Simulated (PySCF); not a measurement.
# AtBr: changing the method

What do other methods print for AtBr?

The runs use PySCF 2.14.0; each script names its method and basis.

5 further runs of the same task are left out: 1 for a known fault of the program, 4 that didn't finish.

## 1. The system as given

AtBr: 2 atoms, charge 0, spin multiplicity 1.

Bond lengths: At1–Br2 2.286 Å.

## 2. The base run

input.py reads:

```python
from pyscf import gto, scf

mol = gto.M(
    atom='At 0 0 0; Br 0 0 2.286',
    basis='def2-svpd',
    ecp={'At': 'def2-svpd'},
    charge=0,
    spin=0,
    verbose=4,
)
mf = scf.RHF(mol)
mf.kernel()
mf.mulliken_pop()
mf.dip_moment()
print('orbital energies (hartree):', mf.mo_energy[..., max(0, mol.nelec[1]-3):mol.nelec[0]+3].round(4))
```

Started as:

```bash
$ OMP_NUM_THREADS=1 python input.py
```

The program printed:

```text
PySCF version 2.14.0

[INPUT] verbose = 4
[INPUT] num. atoms = 2
[INPUT] num. electrons = 60
[INPUT] charge = 0
[INPUT] spin (= nelec alpha-beta = 2S) = 0
[INPUT] symmetry False subgroup None
[INPUT] Mole.unit = angstrom
[INPUT] Symbol           X                Y                Z      unit          X                Y                Z       unit  Magmom
[INPUT]  1 At     0.000000000000   0.000000000000   0.000000000000 AA    0.000000000000   0.000000000000   0.000000000000 Bohr   0.0
[INPUT]  2 Br     0.000000000000   0.000000000000   2.286000000000 AA    0.000000000000   0.000000000000   4.319913920756 Bohr   0.0

nuclear repulsion = 202.55033226378
number of shells = 28
number of NR pGTOs = 153
number of NR cGTOs = 76
basis = def2-svpd
ecp = {'At': 'def2-svpd'}

******** <class 'pyscf.scf.hf.RHF'> ********
method = RHF
initial guess = minao
damping factor = 0
level_shift factor = 0
DIIS = <class 'pyscf.scf.diis.CDIIS'>
diis_start_cycle = 1
diis_space = 8
diis_damp = 0
SCF conv_tol = 1e-09
SCF conv_tol_grad = None
SCF max_cycles = 50
direct_scf = True
direct_scf_tol = 1e-13
Set gradient conv threshold to 3.16228e-05
Initial guess from minao.
init E= -2799.57933109731
  HOMO = -0.782198573161534  LUMO = -0.648847512271793  gap/eV = 3.62867
cycle= 1 E= -2832.50343737067  delta_E= -32.9  |g|= 1.94  |ddm|= 12.1
  HOMO = -0.0896217976004544  LUMO = 0.00404430033810854  gap/eV = 2.54878
cycle= 2 E= -2833.15703202025  delta_E= -0.654  |g|= 1.05  |ddm|= 5.35
  HOMO = -0.33451454848078  LUMO = 0.00696875871700797  gap/eV = 9.29223
cycle= 3 E= -2833.41875104509  delta_E= -0.262  |g|= 0.119  |ddm|= 1.47
  HOMO = -0.349085517000158  LUMO = 0.0127923783035939  gap/eV = 9.84720
cycle= 4 E= -2833.42277665124  delta_E= -0.00403  |g|= 0.0458  |ddm|= 0.192
  HOMO = -0.347855022871958  LUMO = 0.0159014330691392  gap/eV = 9.89832
cycle= 5 E= -2833.42324008923  delta_E= -0.000463  |g|= 0.0107  |ddm|= 0.0643
  HOMO = -0.34869873831788  LUMO = 0.0161235003436886  gap/eV = 9.92732
cycle= 6 E= -2833.4233359982  delta_E= -9.59e-05  |g|= 0.00249  |ddm|= 0.0342
  HOMO = -0.34863747125663  LUMO = 0.0161701885841836  gap/eV = 9.92692
cycle= 7 E= -2833.423342445  delta_E= -6.45e-06  |g|= 0.000912  |ddm|= 0.00802
  HOMO = -0.348714297179446  LUMO = 0.0161255559626738  gap/eV = 9.92780
cycle= 8 E= -2833.42334341197  delta_E= -9.67e-07  |g|= 0.000212  |ddm|= 0.00371
  HOMO = -0.348713639743468  LUMO = 0.016114226946172  gap/eV = 9.92747
cycle= 9 E= -2833.42334344897  delta_E= -3.7e-08  |g|= 5.07e-05  |ddm|= 0.000651
  HOMO = -0.348720011686533  LUMO = 0.0161095012304813  gap/eV = 9.92752
cycle= 10 E= -2833.42334345086  delta_E= -1.88e-09  |g|= 8.99e-06  |ddm|= 0.000141
  HOMO = -0.348718254785545  LUMO = 0.0161103825767697  gap/eV = 9.92749
cycle= 11 E= -2833.42334345091  delta_E= -4.82e-11  |g|= 1.63e-06  |ddm|= 2.2e-05
  HOMO = -0.348718221691543  LUMO = 0.0161104424254788  gap/eV = 9.92749
Extra cycle  E= -2833.42334345091  delta_E= -6.37e-12  |g|= 5.32e-07  |ddm|= 3.74e-06
converged SCF energy = -2833.42334345091
 ** Mulliken pop  **
pop of  0 At 5s           2.84197
pop of  0 At 6s          -0.76620
pop of  0 At 7s           1.26167
pop of  0 At 8s           0.62991
pop of  0 At 9s          -0.02696
pop of  0 At 5px          1.04730
pop of  0 At 5py          1.04730
pop of  0 At 5pz          1.08171
pop of  0 At 6px          0.97586
pop of  0 At 6py          0.97586
pop of  0 At 6pz          0.92617
pop of  0 At 7px          1.01008
pop of  0 At 7py          1.01008
pop of  0 At 7pz          0.53291
pop of  0 At 8px          0.92586
pop of  0 At 8py          0.92586
pop of  0 At 8pz          0.14663
pop of  0 At 9px          0.01159
pop of  0 At 9py          0.01159
pop of  0 At 9pz         -0.01008
pop of  0 At 5dxy         1.96393
pop of  0 At 5dyz         1.96538
pop of  0 At 5dz^2        1.96475
pop of  0 At 5dxz         1.96538
pop of  0 At 5dx2-y2      1.96393
pop of  0 At 6dxy         0.03607
pop of  0 At 6dyz         0.05774
pop of  0 At 6dz^2        0.06827
pop of  0 At 6dxz         0.05774
pop of  0 At 6dx2-y2      0.03607
pop of  0 At 7dxy        -0.00001
pop of  0 At 7dyz        -0.00939
pop of  0 At 7dz^2       -0.00658
pop of  0 At 7dxz        -0.00939
pop of  0 At 7dx2-y2     -0.00001
pop of  1 Br 1s           1.99992
pop of  1 Br 2s           1.99978
pop of  1 Br 3s           1.99580
pop of  1 Br 4s           1.36332
pop of  1 Br 5s           0.63343
pop of  1 Br 6s           0.01903
pop of  1 Br 2px          1.99907
pop of  1 Br 2py          1.99907
pop of  1 Br 2pz          1.99875
pop of  1 Br 3px          1.99650
pop of  1 Br 3py          1.99650
pop of  1 Br 3pz          1.99344
pop of  1 Br 4px          0.87012
pop of  1 Br 4py          0.87012
pop of  1 Br 4pz          0.58689
pop of  1 Br 5px          1.08853
pop of  1 Br 5py          1.08853
pop of  1 Br 5pz          0.72701
pop of  1 Br 6px          0.03634
pop of  1 Br 6py          0.03634
pop of  1 Br 6pz          0.00666
pop of  1 Br 3dxy         1.64657
pop of  1 Br 3dyz         1.64476
pop of  1 Br 3dz^2        1.64439
pop of  1 Br 3dxz         1.64476
pop of  1 Br 3dx2-y2      1.64657
pop of  1 Br 4dxy         0.34502
pop of  1 Br 4dyz         0.34722
pop of  1 Br 4dz^2        0.34840
pop of  1 Br 4dxz         0.34722
pop of  1 Br 4dx2-y2      0.34502
pop of  1 Br 5dxy         0.00834
pop of  1 Br 5dyz         0.02314
pop of  1 Br 5dz^2        0.03942
pop of  1 Br 5dxz         0.02314
pop of  1 Br 5dx2-y2      0.00834
pop of  1 Br 6dxy         0.00008
pop of  1 Br 6dyz         0.00989
pop of  1 Br 6dz^2       -0.00038
pop of  1 Br 6dxz         0.00989
pop of  1 Br 6dx2-y2      0.00008
 ** Mulliken atomic charges  **
charge of    0At =      0.38703
charge of    1Br =     -0.38703
Dipole moment(X, Y, Z, Debye):  0.00000,  0.00000, -1.01383
orbital energies (hartree): [-0.4905 -0.3487 -0.3487  0.0161  0.0785  0.0785]
```

Wall time 1.6 s (1 thread of Arm Neoverse V1, shared host); peak memory 0.13 GiB.

Base result: E(SCF) = -2833.423343 Eh, 11 cycles, μ = 1.01 D.

The bond length is a typed value, not an optimised one.

## 3. SCF alone

Edit 1 changes step after the SCF: analyze → none.

Edit input.py of step 2 so:

```diff
@@ -12,3 +12,2 @@
 mf.kernel()
-mf.mulliken_pop()
 mf.dip_moment()
```

Started as:

```bash
$ OMP_NUM_THREADS=1 python input.py
```

The program printed (excerpt; [...] marks lines left out):

```text
[lines on the frontier levels of each cycle are left out]
[... 36 set-up lines left out, the same as in an earlier log ...]
init E= -2799.57933109731
cycle= 1 E= -2832.50343737067  delta_E= -32.9  |g|= 1.94  |ddm|= 12.1
cycle= 2 E= -2833.15703202025  delta_E= -0.654  |g|= 1.05  |ddm|= 5.35
cycle= 3 E= -2833.41875104509  delta_E= -0.262  |g|= 0.119  |ddm|= 1.47
cycle= 4 E= -2833.42277665124  delta_E= -0.00403  |g|= 0.0458  |ddm|= 0.192
cycle= 5 E= -2833.42324008923  delta_E= -0.000463  |g|= 0.0107  |ddm|= 0.0643
cycle= 6 E= -2833.4233359982  delta_E= -9.59e-05  |g|= 0.00249  |ddm|= 0.0342
cycle= 7 E= -2833.423342445  delta_E= -6.45e-06  |g|= 0.000912  |ddm|= 0.00802
cycle= 8 E= -2833.42334341197  delta_E= -9.67e-07  |g|= 0.000212  |ddm|= 0.00371
cycle= 9 E= -2833.42334344897  delta_E= -3.7e-08  |g|= 5.07e-05  |ddm|= 0.000651
cycle= 10 E= -2833.42334345086  delta_E= -1.88e-09  |g|= 8.99e-06  |ddm|= 0.000141
cycle= 11 E= -2833.42334345091  delta_E= -4.82e-11  |g|= 1.63e-06  |ddm|= 2.2e-05
Extra cycle  E= -2833.42334345091  delta_E= -6.37e-12  |g|= 5.32e-07  |ddm|= 3.74e-06
converged SCF energy = -2833.42334345091
Dipole moment(X, Y, Z, Debye):  0.00000,  0.00000, -1.01383
orbital energies (hartree): [-0.4905 -0.3487 -0.3487  0.0161  0.0785  0.0785]
```

It took 1.5 s on 1 thread of Arm Neoverse V1, shared host; peak memory 0.13 GiB.

Outcome: E(SCF) = -2833.423343 Eh (no change), 11 cycles, μ = 1.01 D.

## 4. MP2

Edit 2 changes step after the SCF: analyze → mp2.

Edit input.py of step 2 so:

```diff
@@ -1,2 +1,2 @@
-from pyscf import gto, scf
+from pyscf import gto, scf, mp
 
@@ -12,3 +12,3 @@
 mf.kernel()
-mf.mulliken_pop()
+mp.MP2(mf).kernel()
 mf.dip_moment()
```

Started as:

```bash
$ OMP_NUM_THREADS=1 python input.py
```

The program printed (excerpt; [...] marks lines left out):

```text
[lines on the frontier levels of each cycle are left out]
[... 36 set-up lines left out, the same as in an earlier log ...]
init E= -2799.57933109731
cycle= 1 E= -2832.50343737067  delta_E= -32.9  |g|= 1.94  |ddm|= 12.1
cycle= 2 E= -2833.15703202025  delta_E= -0.654  |g|= 1.05  |ddm|= 5.35
cycle= 3 E= -2833.41875104509  delta_E= -0.262  |g|= 0.119  |ddm|= 1.47
cycle= 4 E= -2833.42277665124  delta_E= -0.00403  |g|= 0.0458  |ddm|= 0.192
cycle= 5 E= -2833.42324008923  delta_E= -0.000463  |g|= 0.0107  |ddm|= 0.0643
cycle= 6 E= -2833.4233359982  delta_E= -9.59e-05  |g|= 0.00249  |ddm|= 0.0342
cycle= 7 E= -2833.423342445  delta_E= -6.45e-06  |g|= 0.000912  |ddm|= 0.00802
cycle= 8 E= -2833.42334341197  delta_E= -9.67e-07  |g|= 0.000212  |ddm|= 0.00371
cycle= 9 E= -2833.42334344897  delta_E= -3.7e-08  |g|= 5.07e-05  |ddm|= 0.000651
cycle= 10 E= -2833.42334345086  delta_E= -1.88e-09  |g|= 8.99e-06  |ddm|= 0.000141
cycle= 11 E= -2833.42334345091  delta_E= -4.82e-11  |g|= 1.63e-06  |ddm|= 2.2e-05
Extra cycle  E= -2833.42334345091  delta_E= -6.37e-12  |g|= 5.32e-07  |ddm|= 3.74e-06
converged SCF energy = -2833.42334345091

******** <class 'pyscf.mp.mp2.RMP2'> ********
nocc = 30, nmo = 76
E(RMP2) = -2833.81855393115  E_corr = -0.395210480236909
E(SCS-RMP2) = -2833.78548457793  E_corr = -0.362141127017002
E_corr(same-spin) = -0.12935936453918
E_corr(oppo-spin) = -0.265851115697729
Dipole moment(X, Y, Z, Debye):  0.00000,  0.00000, -1.01383
orbital energies (hartree): [-0.4905 -0.3487 -0.3487  0.0161  0.0785  0.0785]
```

Run time: 2 s. Hardware: 1 thread of Arm Neoverse V1, shared host; peak memory 0.19 GiB.

This run: E(SCF) = -2833.423343 Eh (no change), 11 cycles, E(MP2) − E(SCF) = -0.39521 Eh, μ = 1.01 D (of the SCF density).

## 5. MP2

Edit 3 changes step after the SCF: analyze → mp2; frozen orbitals: none → 13.

Edit input.py of step 2 so:

```diff
@@ -1,2 +1,2 @@
-from pyscf import gto, scf
+from pyscf import gto, scf, mp
 
@@ -12,3 +12,3 @@
 mf.kernel()
-mf.mulliken_pop()
+mp.MP2(mf, frozen=13).kernel()
 mf.dip_moment()
```

Started as:

```bash
$ OMP_NUM_THREADS=1 python input.py
```

The program printed (excerpt; [...] marks lines left out):

```text
[lines on the frontier levels of each cycle are left out]
[... 36 set-up lines left out, the same as in an earlier log ...]
init E= -2799.57933109731
cycle= 1 E= -2832.50343737067  delta_E= -32.9  |g|= 1.94  |ddm|= 12.1
cycle= 2 E= -2833.15703202025  delta_E= -0.654  |g|= 1.05  |ddm|= 5.35
cycle= 3 E= -2833.41875104509  delta_E= -0.262  |g|= 0.119  |ddm|= 1.47
cycle= 4 E= -2833.42277665124  delta_E= -0.00403  |g|= 0.0458  |ddm|= 0.192
cycle= 5 E= -2833.42324008923  delta_E= -0.000463  |g|= 0.0107  |ddm|= 0.0643
cycle= 6 E= -2833.4233359982  delta_E= -9.59e-05  |g|= 0.00249  |ddm|= 0.0342
cycle= 7 E= -2833.423342445  delta_E= -6.45e-06  |g|= 0.000912  |ddm|= 0.00802
cycle= 8 E= -2833.42334341197  delta_E= -9.67e-07  |g|= 0.000212  |ddm|= 0.00371
cycle= 9 E= -2833.42334344897  delta_E= -3.7e-08  |g|= 5.07e-05  |ddm|= 0.000651
cycle= 10 E= -2833.42334345086  delta_E= -1.88e-09  |g|= 8.99e-06  |ddm|= 0.000141
cycle= 11 E= -2833.42334345091  delta_E= -4.82e-11  |g|= 1.63e-06  |ddm|= 2.2e-05
Extra cycle  E= -2833.42334345091  delta_E= -6.37e-12  |g|= 5.32e-07  |ddm|= 3.74e-06
converged SCF energy = -2833.42334345091

******** <class 'pyscf.mp.mp2.RMP2'> ********
nocc = 17, nmo = 63
frozen orbitals 13
E(RMP2) = -2833.77018109566  E_corr = -0.346837644746186
E(SCS-RMP2) = -2833.74197848246  E_corr = -0.318635031552966
E_corr(same-spin) = -0.112580933241296
E_corr(oppo-spin) = -0.23425671150489
Dipole moment(X, Y, Z, Debye):  0.00000,  0.00000, -1.01383
orbital energies (hartree): [-0.4905 -0.3487 -0.3487  0.0161  0.0785  0.0785]
```

Run time: 1.8 s. Hardware: 1 thread of Arm Neoverse V1, shared host.

Outcome: E(SCF) = -2833.423343 Eh (no change), 11 cycles, E(MP2) − E(SCF) = -0.34684 Eh, μ = 1.01 D (of the SCF density).

(Continued in part 2 of 2.)
